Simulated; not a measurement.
# GaPH2 (singlet): trial inputs and their diagnosis at a displaced geometry (v1)

1 input is run for GaPH2 (singlet) as typed; the log has to tell whether the result can be used and what must change.

The runs use an electronic-structure code, Gaussian basis; the settings change from run to run.

26 further runs of the same task are left out: 10 for a known fault of the program, 5 that didn't finish, 11 set aside as unsound or not needed.

### Step 1. The geometry

The geometry is a PBE0/def2-TZVP stationary point (not a proven minimum) with its atoms shifted at random (size 0.040 Å). No spin-orbit coupling is included. 

4 atoms, charge 0, spin multiplicity 1.

Atoms are counted from 1 here; the program's logs count them from 0.

Bond lengths: P1–Ga2 2.217 Å, Ga2–H3 1.537 Å, Ga2–H4 1.570 Å. Angles: P1–Ga2–H3 121.8°, P1–Ga2–H4 119.0°, H3–Ga2–H4 119.2°.

### Step 2. Try 1

Input file in.yaml:

```yaml
crystal:
  periodic: [false, false, false]
  atoms:
    - {symbol: P, position_ang: [0.000649, 0.010727, 1.563908]}
    - {symbol: Ga, position_ang: [-0.000184, -0.005416, -0.653147]}
    - {symbol: H, position_ang: [0.047780, -1.316659, -1.453861]}
    - {symbol: H, position_ang: [-0.054997, 1.361633, -1.424059]}
basis:
  gaussian: {orbitals: 6-31G}
magnetization: {spin_polarized: false}
hamiltonian: {pseudopotentials: {relativity: scalar}}
correlation: {method: ccsd_t, electrons: all, diis_vectors: 1}
frozen_core: true
```

Started as:

```sh
dft run in.yaml --threads 1 --pin off --events-out ev --progress --plain --max-ram 2393MiB
```

What it wrote:

```text
Error: YAML parse error: error: line 13 column 1: unknown field `frozen_core`, expected one of crystal, accuracy, basis, kpoints, hamiltonian, magnetization, projection, total_charge, correlation, batch, efield, external_charges, scf, relax, neb, saddle, md, ramp, phonons, dielectric, real_time, elastic, magnetic_configurations, gw, evaluate, workflow, output, checkpoint, execution
  --> <input>:13:1
   |
11 | hamiltonian: {pseudopotentials: {relativity: scalar}}
12 | correlation: {method: ccsd_t, electrons: all, diis_vectors: 1}
13 | frozen_core: true
   | ^ unknown field `frozen_core`, expected one of crystal, accuracy, basis, kpoints, hamiltonian, magnetization, projection, total_charge, correlation, batch, efield, external_charges, scf, relax, neb, saddle, md, ramp, phonons, dielectric, real_time, elastic, magnetic_configurations, gw, evaluate, workflow, output, checkpoint, execution
```

Run time: 0.03 s. Hardware: 1 thread of Arm Neoverse V2, shared host.

Diagnosis: The run was refused. The input holds a key that the program doesn't read here. To mend it, remove it or spell it as the reference does.

### Step 3. How the runs ended

| try | level | ended | cause | time |
| --- | --- | --- | --- | --- |
| 1 | CCSD(T) on RHF/6-31G | refused | the input holds a key that the program doesn't read here | 0.03 s |

1 refused.
